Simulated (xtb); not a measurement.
# C2H10AsB (SMILES [BH3-][AsH2+]CC): GFN0-xTB

What is the vertical singlet–triplet gap of C2H10AsB at GFN0-xTB? 

Program for the calculation: xtb 6.7.1.

12 further runs of the same task are left out: 12 set aside as unsound or not needed.

### 1 The molecule

C2H10AsB has 14 atoms, charge 0, and is taken as a singlet. As SMILES, `[BH3-][AsH2+]CC`. Geometry: a GFN2-xTB relaxation, a rough one for these elements and not checked as a minimum. This is one conformer, not always the lowest.

Bond lengths: B1–As2 2.057 Å, As2–C3 1.963 Å, C3–C4 1.522 Å, B1–H5 1.193 Å, B1–H6 1.186 Å, B1–H7 1.193 Å, As2–H8 1.493 Å, As2–H9 1.494 Å, C3–H10 1.097 Å, C3–H11 1.097 Å, C4–H12 1.090 Å, C4–H13 1.089 Å, C4–H14 1.090 Å. Some angles: B1–As2–C3 116.6°, As2–C3–C4 114.2°, B1–As2–H8 122.0°, B1–As2–H9 122.2°, C3–As2–H8 99.0°, C3–As2–H9 98.9°, As2–B1–H5 102.6°, As2–B1–H6 107.4°, As2–B1–H7 102.7°, As2–C3–H10 107.2°.

### 2 Energy and forces at GFN0-xTB

The input, .CHRG:

```
0
```

The input, .UHF:

```
0
```

The input, geom.xyz:

```xyz
14

B     -1.26323     2.12742    -0.68423
As    -0.63690     0.51177     0.42358
C      0.71967    -0.64564    -0.39720
C      1.14877    -1.81804     0.47372
H     -1.69314     1.61551    -1.67276
H     -2.07358     2.70698    -0.04005
H     -0.25000     2.73167    -0.86343
H     -1.58555    -0.54000     0.89414
H     -0.02366     0.66459     1.77705
H      0.30908    -1.00082    -1.34998
H      1.57984    -0.01232    -0.64502
H      0.29551    -2.45479     0.70708
H      1.89831    -2.42332    -0.03488
H      1.57490    -1.46300     1.41199
```

Run with:

```bash
$ xtb geom.xyz --gfn 0 --grad | tee geom.out
```

What it wrote:

```text
* xtb version 6.7.1
[...]
          :  # basis functions                  42          :
[...]
          :  # electrons                        26          :
[...]
 Zeroth order Hamiltonian       ...        0 min,  0.000 sec ( 10.406%)
[...]
         ::                     SUMMARY                     ::
         :::::::::::::::::::::::::::::::::::::::::::::::::::::
         :: total energy             -13.589941001739 Eh    ::
         :: gradient norm              0.014958566722 Eh/a0 ::
         :: HOMO-LUMO gap              6.209278361324 eV    ::
         ::.................................................::
         :: H0 energy                -13.736238451675 Eh    ::
         :: repulsion energy           0.168781372995 Eh    ::
         :: electrostat energy        -0.019070871388 Eh    ::
         :: -> Gsolv                   0.000000000000 Eh    ::
         ::    -> Gsasa                0.000000000000 Eh    ::
         ::    -> Gshift               0.000000000000 Eh    ::
         :: dispersion energy         -0.003413051671 Eh    ::
         :: short-range corr.         -0.000000000000 Eh    ::
         :: add. restraining           0.000000000000 Eh    ::
         :: total charge               0.000000000000 e     ::
         :::::::::::::::::::::::::::::::::::::::::::::::::::::
[...]
        13        2.0000           -0.4341722             -11.8144 (HOMO)
        14                         -0.2059854              -5.6051 (LUMO)
[...]
     #   Z          covCN         q      C6AA      α(0)
     1   5 B        3.735    -0.271    42.184    10.375
     2  33 As       3.853    -0.039   237.829    28.019
     3   6 C        3.742    -0.138    25.983     7.359
     4   6 C        3.792    -0.350    31.237     8.056
     5   1 H        0.930     0.086     1.921     2.167
     6   1 H        0.933     0.085     1.924     2.169
     7   1 H        0.930     0.086     1.920     2.167
     8   1 H        0.972     0.031     2.561     2.501
     9   1 H        0.972     0.031     2.560     2.501
    10   1 H        0.925     0.075     2.027     2.226
    11   1 H        0.925     0.075     2.026     2.226
    12   1 H        0.925     0.111     1.691     2.033
    13   1 H        0.925     0.106     1.728     2.056
    14   1 H        0.925     0.111     1.691     2.033
[...]
          | TOTAL ENERGY              -13.589941001739 Eh   |
          | GRADIENT NORM               0.014958566722 Eh/α |
          | HOMO-LUMO GAP               6.209278361324 eV   |
           -------------------------------------------------
[...]
```

Standard error:

```text
normal termination of xtb
```

It took 0.042 s on 1 thread of Intel Xeon Platinum 8488C (Sapphire Rapids), shared host.

### 3 The triplet

The input, xcontrol:

```
$chrg 0
$spin 2
$end
```

The input, coord:

```
$coord angs
    -1.2632300     2.1274200    -0.6842300  B
    -0.6369000     0.5117700     0.4235800  As
     0.7196700    -0.6456400    -0.3972000  C
     1.1487700    -1.8180400     0.4737200  C
    -1.6931400     1.6155100    -1.6727600  H
    -2.0735800     2.7069800    -0.0400500  H
    -0.2500000     2.7316700    -0.8634300  H
    -1.5855500    -0.5400000     0.8941400  H
    -0.0236600     0.6645900     1.7770500  H
     0.3090800    -1.0008200    -1.3499800  H
     1.5798400    -0.0123200    -0.6450200  H
     0.2955100    -2.4547900     0.7070800  H
     1.8983100    -2.4233200    -0.0348800  H
     1.5749000    -1.4630000     1.4119900  H
$end
```

Run with:

```bash
$ xtb coord --input xcontrol --json --grad --gfn 0 -P 1 > run.log
```

What it wrote:

```text
* xtb version 6.7.1
[...]
          :  # basis functions                  42          :
[...]
          :  # electrons                        26          :
[...]
 Zeroth order Hamiltonian       ...        0 min,  0.000 sec ( 10.314%)
[...]
         ::                     SUMMARY                     ::
         :::::::::::::::::::::::::::::::::::::::::::::::::::::
         :: total energy             -13.361766012001 Eh    ::
         :: gradient norm              0.141913638915 Eh/a0 ::
         :: HOMO-LUMO gap              0.262614232174 eV    ::
         ::.................................................::
         :: H0 energy                -13.508063461938 Eh    ::
         :: repulsion energy           0.168781372995 Eh    ::
         :: electrostat energy        -0.019070871388 Eh    ::
         :: -> Gsolv                   0.000000000000 Eh    ::
         ::    -> Gsasa                0.000000000000 Eh    ::
         ::    -> Gshift               0.000000000000 Eh    ::
         :: dispersion energy         -0.003413051671 Eh    ::
         :: short-range corr.         -0.000000000000 Eh    ::
         :: add. restraining           0.000000000000 Eh    ::
         :: total charge               0.000000000000 e     ::
         :::::::::::::::::::::::::::::::::::::::::::::::::::::
[...]
        14        0.9938           -0.2059854              -5.6051 (HOMO)
        15        0.0062           -0.1963345              -5.3425 (LUMO)
[...]
     #   Z          covCN         q      C6AA      α(0)
     1   5 B        3.735    -0.271    42.184    10.375
     2  33 As       3.853    -0.039   237.829    28.019
     3   6 C        3.742    -0.138    25.983     7.359
     4   6 C        3.792    -0.350    31.237     8.056
     5   1 H        0.930     0.086     1.921     2.167
     6   1 H        0.933     0.085     1.924     2.169
     7   1 H        0.930     0.086     1.920     2.167
     8   1 H        0.972     0.031     2.561     2.501
     9   1 H        0.972     0.031     2.560     2.501
    10   1 H        0.925     0.075     2.027     2.226
    11   1 H        0.925     0.075     2.026     2.226
    12   1 H        0.925     0.111     1.691     2.033
    13   1 H        0.925     0.106     1.728     2.056
    14   1 H        0.925     0.111     1.691     2.033
[...]
          | TOTAL ENERGY              -13.361766012001 Eh   |
          | GRADIENT NORM               0.141913638915 Eh/α |
          | HOMO-LUMO GAP               0.262614232174 eV   |
           -------------------------------------------------
[...]
```

Standard error:

```text
normal termination of xtb
```

Run time: 0.046 s. Hardware: 1 thread of Intel Xeon Platinum 8488C (Sapphire Rapids), shared host.

### 4 What came out

Level: GFN0-xTB.

```
                                        quantity         value
                           singlet: total energy  -13.58994 Eh
                          singlet: dipole moment        4.49 D
                            singlet: HOMO energy     -11.81 eV
                            singlet: LUMO energy      -5.61 eV
                          singlet: HOMO–LUMO gap       6.21 eV
                      singlet: dispersion energy  -8.96 kJ/mol
               singlet: largest force on an atom    0.376 eV/Å
         singlet: mean polarisability (D4 model)    75.9 bohr³
                           triplet: total energy  -13.36177 Eh
                          triplet: dipole moment        4.97 D
            triplet: HOMO energy (partly filled)      -5.61 eV
                            triplet: LUMO energy      -5.34 eV
                      triplet: dispersion energy  -8.96 kJ/mol
               triplet: largest force on an atom    5.220 eV/Å
         triplet: mean polarisability (D4 model)    75.9 bohr³
vertical energy of the triplet above the singlet      6.209 eV
```

The method runs without spin polarisation, so open shells lack the exchange term that lowers high spin: such gaps come out too high and can have the wrong sign. The largest force (singlet) is 0.38 eV/Å: the shape isn't a stationary point for this species at this level. At this shape the triplet lies 6.21 eV (599 kJ/mol) above the singlet.
